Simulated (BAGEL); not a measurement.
**ROHF/6-311+G(d,p) (density fitting with qzvpp-jkfit) run of CH4AlO2 (SMILES C[O][Al][OH])**

What is the vertical doublet–quartet gap of CH4AlO2 at ROHF/6-311+G** (density fitting with qzvpp-jkfit)? 

The calculation is run with BAGEL 1.2.2.

3 further runs of the same task are left out: 2 that didn't finish, 1 set aside as unsound or not needed.

## Step 1: The structure to begin with

CH4AlO2 has 8 atoms, charge 0, and is taken as a doublet. SMILES: `C[O][Al][OH]`. The shape is that of a PBE0-D4/def2-TZVP optimisation. This is one conformer, not always the lowest.

Bond lengths: C1–O2 1.394 Å, O2–Al3 1.683 Å, Al3–O4 1.701 Å, C1–H5 1.097 Å, C1–H6 1.095 Å, C1–H7 1.095 Å, O4–H8 0.956 Å. Angles: C1–O2–Al3 139.7°, O2–Al3–O4 116.5°, O2–C1–H5 112.7°, O2–C1–H6 110.1°, O2–C1–H7 110.0°, Al3–O4–H8 121.5°, H5–C1–H6 108.0°, H5–C1–H7 108.0°, H6–C1–H7 107.9°.

## Step 2: The energy at ROHF/6-311+G(d,p) (density fitting with qzvpp-jkfit)

The input, hf.json:

```json
{ "bagel" : [

{
  "title" : "molecule",
  "basis" : "6-311+gss.json",
  "df_basis" : "qzvpp-jkfit",
  "angstrom" : true,
  "geometry" : [
    { "atom" : "C", "xyz" : [       0.292700,       1.365900,      -0.669900 ] },
    { "atom" : "O", "xyz" : [      -0.035800,       0.282500,       0.144300 ] },
    { "atom" : "Al", "xyz" : [      -0.062600,      -1.399600,       0.093000 ] },
    { "atom" : "O", "xyz" : [      -0.601900,      -2.191900,       1.497900 ] },
    { "atom" : "H", "xyz" : [       0.661200,       1.058300,      -1.655900 ] },
    { "atom" : "H", "xyz" : [      -0.585400,       2.002400,      -0.820800 ] },
    { "atom" : "H", "xyz" : [       1.070000,       1.971500,      -0.192500 ] },
    { "atom" : "H", "xyz" : [      -0.646300,      -3.146000,       1.548200 ] }
  ]
},

{
  "title" : "rohf",
  "nopen" : 1
},

{
  "title" : "print",
  "file" : "orbitals.molden",
  "orbitals" : true
}

]}
```

The basis set 6-311+G** is read from a file made from the Basis Set Exchange's data (not shown).

Launch:

```bash
$ BAGEL_NUM_THREADS=1 BAGEL hf.json > hf.out
```

Log:

```text
* using 1 threads per process

  ===============================================================
  ===============================================================

  *** Geometry ***

  { "atom" : "C", "xyz" : [      0.553123,      2.581177,     -1.265928 ] },
  { "atom" : "O", "xyz" : [     -0.067652,      0.533848,      0.272687 ] },
  { "atom" : "Al", "xyz" : [     -0.118297,     -2.644861,      0.175745 ] },
  { "atom" : "O", "xyz" : [     -1.137426,     -4.142091,      2.830621 ] },
  { "atom" : "H", "xyz" : [      1.249487,      1.999897,     -3.129197 ] },
  { "atom" : "H", "xyz" : [     -1.106246,      3.783988,     -1.551087 ] },
  { "atom" : "H", "xyz" : [      2.022007,      3.725595,     -0.363772 ] },
  { "atom" : "H", "xyz" : [     -1.221330,     -5.945078,      2.925674 ] },

  Number of auxiliary basis functions:      429

  Since a DF basis is specified, we compute 2- and 3-index integrals:
    o Being stored without compression. Storage requirement is 0.049 GB

  Number of basis functions:      120
  Number of electrons      :       39

    * METHOD: MOLECULE                             0.23

  *** Open-shell HF ***

  === Nuclear Repulsion ===
   149.1814185600

      * DIIS with orbital gradients will be used.

  === ROHF iteration (6-311+gss.json) ===
      0       -431.36899545          0.06944301           0.16
      1       -431.59212028          0.06201828           0.16
      2       -431.76289887          0.04538432           0.16
      3       -431.96184227          0.00234039           0.16
      4       -431.96423179          0.00102220           0.16
      5       -431.96485444          0.00041249           0.16
      6       -431.96500306          0.00013515           0.17
      7       -431.96503483          0.00006554           0.16
      8       -431.96503949          0.00002423           0.16
      9       -431.96504078          0.00001193           0.18
     10       -431.96504151          0.00000322           0.17
     11       -431.96504153          0.00000141           0.17
     12       -431.96504154          0.00000068           0.17
     13       -431.96504155          0.00000029           0.19
     14       -431.96504155          0.00000015           0.19
     15       -431.96504155          0.00000007           0.18
     16       -431.96504154          0.00000003           0.17
     17       -431.96504154          0.00000001           0.17
    * SCF iteration converged.

    * S^2 (ROHF) is 0.7500

    * Permanent dipole moment:
           (   -0.307551,     0.427663,     0.867697) a.u.

    * METHOD: ROHF                                 3.23

    * METHOD: PRINT                                0.03

  ===============================================================
```

Run time: 3.9 s. Hardware: 1 thread of Arm Neoverse V1, shared host; peak memory 0.15 GiB.

## Step 3: The quartet at the same level

The input, input.json:

```json
{ "bagel" : [

{
  "title" : "molecule",
  "basis" : "6-311+gss.json",
  "df_basis" : "qzvpp-jkfit",
  "angstrom" : true,
  "geometry" : [
    { "atom" : "C", "xyz" : [       0.292700,       1.365900,      -0.669900 ] },
    { "atom" : "O", "xyz" : [      -0.035800,       0.282500,       0.144300 ] },
    { "atom" : "Al", "xyz" : [      -0.062600,      -1.399600,       0.093000 ] },
    { "atom" : "O", "xyz" : [      -0.601900,      -2.191900,       1.497900 ] },
    { "atom" : "H", "xyz" : [       0.661200,       1.058300,      -1.655900 ] },
    { "atom" : "H", "xyz" : [      -0.585400,       2.002400,      -0.820800 ] },
    { "atom" : "H", "xyz" : [       1.070000,       1.971500,      -0.192500 ] },
    { "atom" : "H", "xyz" : [      -0.646300,      -3.146000,       1.548200 ] }
  ]
},

{
  "title" : "rohf",
  "nopen" : 3
},

{
  "title" : "print",
  "file" : "orbitals.molden",
  "orbitals" : true
}

]}
```

The basis set 6-311+G** is read from a file made from the Basis Set Exchange's data (not shown).

Launch:

```bash
$ BAGEL_NUM_THREADS=1 BAGEL input.json > input.out
```

Log:

```text
* using 1 threads per process

  ===============================================================
  ===============================================================

  *** Geometry ***

  { "atom" : "C", "xyz" : [      0.553123,      2.581177,     -1.265928 ] },
  { "atom" : "O", "xyz" : [     -0.067652,      0.533848,      0.272687 ] },
  { "atom" : "Al", "xyz" : [     -0.118297,     -2.644861,      0.175745 ] },
  { "atom" : "O", "xyz" : [     -1.137426,     -4.142091,      2.830621 ] },
  { "atom" : "H", "xyz" : [      1.249487,      1.999897,     -3.129197 ] },
  { "atom" : "H", "xyz" : [     -1.106246,      3.783988,     -1.551087 ] },
  { "atom" : "H", "xyz" : [      2.022007,      3.725595,     -0.363772 ] },
  { "atom" : "H", "xyz" : [     -1.221330,     -5.945078,      2.925674 ] },

  Number of auxiliary basis functions:      429

  Since a DF basis is specified, we compute 2- and 3-index integrals:
    o Being stored without compression. Storage requirement is 0.049 GB

  Number of basis functions:      120
  Number of electrons      :       39

    * METHOD: MOLECULE                             0.23

  *** Open-shell HF ***

  === Nuclear Repulsion ===
   149.1814185600

      * DIIS with orbital gradients will be used.

  === ROHF iteration (6-311+gss.json) ===
      0       -431.00975653          0.06749815           0.16
      1       -431.16549982          0.06948764           0.17
      2       -431.31767814          0.05498022           0.17
      3       -431.65807669          0.00655637           0.17
      4       -431.67211954          0.00387869           0.18
      5       -431.68194370          0.00275860           0.16
      6       -431.69246154          0.00133355           0.17
      7       -431.69591476          0.00082349           0.16
      8       -431.69863821          0.00058790           0.16
      9       -431.70070934          0.00059255           0.16
[... 85 lines of this table left out ...]
     95       -431.71040842          0.00000002           0.17
     96       -431.71040842          0.00000001           0.18
     97       -431.71040842          0.00000001           0.17
     98       -431.71040842          0.00000001           0.17
    * SCF iteration converged.

    * S^2 (ROHF) is 3.7500

    * Permanent dipole moment:
           (   -0.220675,     0.299530,     0.628500) a.u.

    * METHOD: ROHF                                16.78

    * METHOD: PRINT                                0.03

  ===============================================================
```

It took 17 s on 1 thread of Arm Neoverse V1, shared host; peak memory 0.14 GiB.

## Step 4: What came out

At ROHF/6-311+G** (density fitting with qzvpp-jkfit):

| quantity | value |
| --- | --- |
| doublet: total energy | -431.96504 Eh |
| doublet: dipole moment | 2.58 D |
| doublet: ⟨S²⟩ | 0.750 |
| quartet: total energy | -431.71041 Eh |
| quartet: dipole moment | 1.86 D |
| quartet: ⟨S²⟩ | 3.750 |
| vertical energy of the quartet above the doublet | 6.929 eV |

At this shape the quartet lies 6.93 eV (160 kcal/mol) above the doublet.
